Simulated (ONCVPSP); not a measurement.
**Pseudopotential generation for gallium: ONCV, PBE**

Do these settings give a usable potential? It is generated, then checked for transferability, scattering, ghosts and hardness.

The numbers are computed with ONCVPSP 4.0.1.1 (patched build) (PBE, scalar-relativistic, spin-unpolarised reference atom).

## (1) The atom and the settings

Typed settings, in words:

* element: gallium (Ga, Z = 31)
* type: optimised norm-conserving Vanderbilt (ONCV)
* frozen core: [Ar]
* valence charge: 13
* reference configuration: 3d10 4s2 4p1
* partial waves: 4s: rc 1.75 bohr, ncon 4, nbas 8, qcut 4.1 1/bohr, 1 projector; 4p: rc 2.10 bohr, ncon 4, nbas 7, qcut 4.7 1/bohr, 1 projector; 3d: rc 0.80 bohr, ncon 3, nbas 7, qcut 18.9 1/bohr, 1 projector
* local potential: polynomial inside 0.70 bohr (lpopt 5, dvloc0 -1 Ha)
* core correction: not asked for

An earlier all-electron run gives the scale for the radii.

All-electron outer shells of the reference configuration (PBE, scalar-relativistic, ld1.x):

```json
{"shell": "3s", "level (eV)": "-148.13", "outermost node (bohr)": "0.27", "outermost maximum (bohr)": "0.56"}
{"shell": "3p", "level (eV)": "-98.86", "outermost node (bohr)": "0.24", "outermost maximum (bohr)": "0.56"}
{"shell": "3d", "level (eV)": "-19.15", "outermost node (bohr)": "–", "outermost maximum (bohr)": "0.53"}
{"shell": "4s", "level (eV)": "-8.95", "outermost node (bohr)": "0.81", "outermost maximum (bohr)": "1.90"}
{"shell": "4p", "level (eV)": "-2.58", "outermost node (bohr)": "0.87", "outermost maximum (bohr)": "2.53"}
```

## (2) Generation

Input file Ga.dat:

```
# ATOM AND REFERENCE CONFIGURATION
# atsym  z   nc   nv     iexc    psfile
  Ga 31.00    5    3        4      upf
#
#   n    l    f
    1    0    2.00
    2    0    2.00
    2    1    6.00
    3    0    2.00
    3    1    6.00
    3    2   10.00
    4    0    2.00
    4    1    1.00
#
# PSEUDOPOTENTIAL AND OPTIMIZATION
# lmax
    2
#
#   l,   rc,      ep,       ncon, nbas, qcut
    0    1.75    0.00    4    8    4.10
    1    2.10    0.00    4    7    4.70
    2    0.80    0.00    3    7   18.90
#
# LOCAL POTENTIAL
# lloc, lpopt,  rc(5),   dvloc0
    4    5    0.70   -1.00
#
# VANDERBILT-KLEINMAN-BYLANDER PROJECTORs
# l, nproj, debl
    0    1    2.80
    1    1    2.80
    2    1    0.90
#
# MODEL CORE CHARGE
# icmod, fcfact, rcfact
    0    0.00    0.00
#
# LOG DERIVATIVE ANALYSIS
# epsh1, epsh2, depsh
   -2.00    5.00    0.02
#
# OUTPUT GRID
# rlmax, drl
    6.00    0.01
#
# TEST CONFIGURATIONS
# ncnf
    4
# nvcnf
#   n    l    f
    3
    3    2   10.00
    4    0    2.00
    4    1    0.00
#
    3
    3    2   10.00
    4    0    1.00
    4    1    0.00
#
    3
    3    2   10.00
    4    0    0.00
    4    1    0.00
#
    3
    3    2   10.00
    4    0    2.00
    4    1    0.50
#
```

On the command line:

```bash
$ oncvpsp.x < Ga.dat > Ga.out
```

What the program wrote to Ga.out (without the consistency checks and plot data):

```text
ONCVPSP  (Optimized Norm-Conservinng Vanderbilt PSeudopotential)
scalar-relativistic version 4.0.1.1, modified

#   n    l    f        energy (Ha)
    1    0    2.00    -3.7594425E+02
    2    0    2.00    -4.6389588E+01
    2    1    6.00    -4.0381495E+01
    3    0    2.00    -5.4435284E+00
    3    1    6.00    -3.6330117E+00
    3    2   10.00    -7.0391502E-01
    4    0    2.00    -3.2885947E-01
    4    1    1.00    -9.4783800E-02

Reference configufation results
  iterations    31
  all-electron total energy (Ha)   -1.94393780D+03

Begin loop to  construct optimized pseudo wave functions
and semi-local pseudopoentials for all angular momenta

Calculating optimized projector #   1

 for l=   0

    Fraction of norm inside rc  0.280107
    Optimizing pswf for qcut=   4.10 a_B^-1,  ecut=   8.39 Ha
    Residual kinetic energy error=  3.65D-04 Ha

    Energy error per electron        Cutoff
         Ha          eV             Ha
         0.01000     0.27211        4.92
         0.00100     0.02721        7.35
         0.00010     0.00272       14.98
         0.00001     0.00027       47.73

Calculating optimized projector #   1

 for l=   1

    Fraction of norm inside rc  0.188973
    Optimizing pswf for qcut=   4.70 a_B^-1,  ecut=  11.04 Ha
    Residual kinetic energy error=  9.04D-06 Ha

    Energy error per electron        Cutoff
         Ha          eV             Ha
         0.01000     0.27211        1.42
         0.00100     0.02721        5.51
         0.00010     0.00272        8.59
         0.00001     0.00027       11.35

Calculating optimized projector #   1

 for l=   2

    Fraction of norm inside rc  0.592907
    Optimizing pswf for qcut=  18.88 a_B^-1,  ecut= 178.26 Ha
    Residual kinetic energy error=  3.33D-06 Ha

    Energy error per electron        Cutoff
         Ha          eV             Ha
         0.01000     0.27211      117.37
         0.00100     0.02721      139.50
         0.00010     0.00272      155.84
         0.00001     0.00027      169.94

Construct Vanderbilt / Kleinmman-Bylander projectors

Pseudoatom total energy  -76.562533

Diagnostic tests using Vanderbilt-Kleinman-Bylander pseudopotentials
  1 or more projectors used as specified by nproj input data

   l    rcore       rmatch      e in        delta e   norm test  slope test

   0   1.7582998   1.8116856  -0.3288595  -0.0000013   1.0000004   0.9999740

   1   2.1039351   2.1678152  -0.0947838   0.0000004   1.0000028   0.9999980

   2   0.8030775   0.8274607  -0.7039150  -0.0000340   1.0000010   0.9999792

 Testing for bound ghosts
   n   l    E NL Schr. Eq   E Basis Diag.   E Cutoff

       0                      -13.378157     60.25  WARNING - GHOST(-)
   1   0       -0.328861       -0.318571     60.25

       1                       -2.745011     34.42  WARNING - GHOST(-)
   2   1       -0.094783       -0.074787     34.42

   3   2       -0.703949       -0.676047    284.86

 Testing for highly-localized positive-energy ghosts
       l    <radius>/rc     E Basis Diag.   E Cutoff

Test configuration 0

   n   l     f        eae           eps        diff
   1   0  2.0000 -375.94425129
   2   0  2.0000  -46.38958798
   2   1  6.0000  -40.38149478
   3   0  2.0000   -5.44352838
   3   1  6.0000   -3.63301169
   3   2 10.0000   -0.70391502   -0.70394904   -3.40D-05
   4   0  2.0000   -0.32885947   -0.32886072   -1.26D-06
   4   1  1.0000   -0.09478380   -0.09478342    3.79D-07

    Total energies and differences
      AE_ref= -1.94393780D+03  AE_tst= -1.94393780D+03  dif=  0.00D+00
      PS_ref= -7.65625333D+01  PS_tst= -7.65625333D+01  dif=  1.42D-13
      PSP excitation error= -1.42D-13

Test configuration 1

   n   l     f        eae           eps        diff
   1   0  2.0000 -376.25088414
   2   0  2.0000  -46.69347132
   2   1  6.0000  -40.68571976
   3   0  2.0000   -5.74784119
   3   1  6.0000   -3.93746457
   3   2 10.0000   -1.00775638   -1.00599841    1.76D-03
   4   0  2.0000   -0.60019325   -0.60006360    1.30D-04

    Total energies and differences
      AE_ref= -1.94393780D+03  AE_tst= -1.94372876D+03  dif=  2.09D-01
      PS_ref= -7.65625333D+01  PS_tst= -7.63534993D+01  dif=  2.09D-01
      PSP excitation error=  3.28D-06

Test configuration 2

   n   l     f        eae           eps        diff
   1   0  2.0000 -376.70002363
   2   0  2.0000  -47.13262576
   2   1  6.0000  -41.12570041
   3   0  2.0000   -6.19075951
   3   1  6.0000   -4.38038008
   3   2 10.0000   -1.44638641   -1.43974130    6.65D-03
   4   0  1.0000   -0.95804225   -0.95681095    1.23D-03

    Total energies and differences
      AE_ref= -1.94393780D+03  AE_tst= -1.94295231D+03  dif=  9.85D-01
      PS_ref= -7.65625333D+01  PS_tst= -7.55775128D+01  dif=  9.85D-01
      PSP excitation error=  4.70D-04

Test configuration 3

psatom: WARNING lschvkbb convergence error n,l,iter=   2   1   4
ea(ii),et,emin,emax -1.030954E-01 -1.134049E-01 -1.134049E-01 -1.134049E-01
run_config: WARNING for fully non-local PS atom, stg. 1
 WARNING no output for configuration 4

Test configuration 4

   n   l     f        eae           eps        diff
   1   0  2.0000 -376.08603799
   2   0  2.0000  -46.53045542
   2   1  6.0000  -40.52248217
   3   0  2.0000   -5.58454472
   3   1  6.0000   -3.77408849
   3   2 10.0000   -0.84483076   -0.84422512    6.06D-04
   4   0  2.0000   -0.45671221   -0.45667660    3.56D-05
   4   1  0.5000   -0.20660640   -0.20658407    2.23D-05

    Total energies and differences
      AE_ref= -1.94393780D+03  AE_tst= -1.94386319D+03  dif=  7.46D-02
      PS_ref= -7.65625333D+01  PS_tst= -7.64879172D+01  dif=  7.46D-02
      PSP excitation error= -4.13D-06
```

Run time: 3.1 s. Hardware: 1 thread of Neoverse-N1, shared host.

All-electron and pseudo partial waves u(r) = r·R(r), from the program's wave files:

```tsv
r (bohr)	4p AE	4p PS
0.105	0.1218	0.0018
0.210	0.0347	0.0073
0.315	-0.1091	0.0168
0.420	-0.1921	0.0306
0.525	-0.2037	0.0492
0.630	-0.1653	0.0726
0.735	-0.0994	0.1009
0.840	-0.0218	0.1337
0.945	0.0579	0.1704
1.050	0.1343	0.2104
1.155	0.2048	0.2525
1.260	0.2680	0.2955
1.365	0.3238	0.3380
1.470	0.3722	0.3787
1.575	0.4137	0.4162
1.680	0.4488	0.4495
1.785	0.4781	0.4782
1.890	0.5020	0.5020
1.995	0.5211	0.5211
2.100	0.5358	0.5358
2.205	0.5467	0.5467
2.310	0.5542	0.5542
2.415	0.5585	0.5585
2.520	0.5602	0.5602
2.625	0.5595	0.5595
2.730	0.5567	0.5567
```

## (3) Transferability, from the output's test configurations

1 test gave no usable energy difference (3d10 4s0 4p0).

The tests as a table, with energies relative to 3d10 4s2 4p1.

```csv
valence configuration,charge,ΔE all-electron (eV),error AE − PS (meV)
3d10 4s2 4p0,+1,5.688,+0.1
3d10 4s1 4p0,+2,26.817,+13
3d10 4s2 4p0.5,+0.5,2.030,-0.1
```

## (4) Scattering by logarithmic derivatives

Taken from the files of the generation run. The phase is arctan(r·R′/R) of the radial function R, unwrapped, with energies in Ha. A pole is an energy at which the radial function vanishes at the test radius. The pseudo phase is shifted by a multiple of π to meet the all-electron one at the reference energy. Levels narrower than the energy grid can be missing from the poles. The last column is the largest difference on the grid between −0.5 and +0.5 Ha.

| channel | radius (bohr) | reference (Ha) | poles AE | poles PS | window around the reference with phases within 0.05 rad (Ha) | largest difference near zero (rad) |
| --- | --- | --- | --- | --- | --- | --- |
| s | 1.78 | -0.33 | 2.31 | 1.79 | below 1.7 | 0.008 |
| p | 2.13 | -0.09 | 1.66 | 1.60 | below 2.6 | 0.002 |
| d | 0.81 | -0.70 | 3.16 | 3.28 | the whole range | 0.001 |

Phases (rad) along the scan:

```tsv
E (Ha)	s AE	s PS	p AE	p PS
-1.98	1.024	1.011	1.224	1.224
-1.62	0.887	0.873	1.163	1.161
-1.26	0.654	0.639	1.064	1.063
-0.90	0.237	0.226	0.884	0.882
-0.54	-0.354	-0.356	0.488	0.486
-0.18	-0.834	-0.835	-0.313	-0.313
0.18	-1.110	-1.116	-0.969	-0.970
0.54	-1.269	-1.281	-1.261	-1.263
0.90	-1.370	-1.390	-1.407	-1.412
1.26	-1.441	-1.470	-1.497	-1.505
1.62	-1.494	-1.539	-1.563	-1.575
1.98	-1.537	-1.608	-1.620	-1.639
2.34	-1.574	-1.697	-1.677	-1.710
2.70	-1.608	-1.866	-1.744	-1.808
3.06	-1.642	-2.543	-1.841	-1.994
3.42	-1.677	-4.117	-2.016	-2.536
3.78	-1.716	-4.452	-2.460	-3.776
4.14	-1.763	-4.564	-3.520	-4.290
4.50	-1.825	-4.625	-4.161	-4.463
4.86	-1.914	-4.666	-4.386	-4.549
```

## (5) Convergence and ghost test

Read off the output, the cutoffs (Ha) at which the residual kinetic energy of the hardest occupied pseudo-wave falls to 1 and 0.1 mHa per electron: 140 Ha and 156 Ha.

The program's own ghost test: GHOST(-) flagged for s at -364.0 eV, p at -74.7 eV; no localised positive-energy state flagged.

Cutoff (Ha) at which the first wave of each channel reaches a given error (Ha per electron):

```tsv
error	s	p	d
1.0e-02	4.9	1.4	117.4
3.2e-03	6.2	2.1	128.7
1.0e-03	7.4	5.5	139.5
3.2e-04	9.0	7.2	148.5
1.0e-04	15.0	8.6	155.8
3.2e-05	30.1	9.8	163.6
1.0e-05	47.7	11.3	169.9
```

## (6) Outcome

```
                                                quantity                                        value
  cutoffs for 1 and 0.1 mHa per electron, occupied waves                            140 Ha and 156 Ha
                                            bound ghosts              s at -364.04 eV, p at -74.70 eV
                                          GHOST(+) flags                           none at low energy
                            largest test error (AE − PS)  +13 meV, for 3d10 4s1 4p0 (1 test unsolved)
largest phase difference near zero energy, channels read                                    0.008 rad
```

What this shows: A bound ghost (s, p) makes it unfit for use: electrons can fall into a state that the atom doesn't have. The worst unpolarised test, 3d10 4s1 4p0, is off by 13 meV on 26.8 eV; by total energies transferability rates as good where solved. Atomic tests can pass in spite of a ghost, since they solve only for the levels asked. Of the tests 1 gave no usable energy difference, which is a warning in itself. By its cutoff, 140 Ha for the looser tolerance, it is very hard. At the looser tolerance the 3d wave is the slowest; 4s needs 7 Ha. Near zero energy the phases of the channels with partial waves agree within 0.008 rad. These are tests on the free atom; a crystal test is still owed.
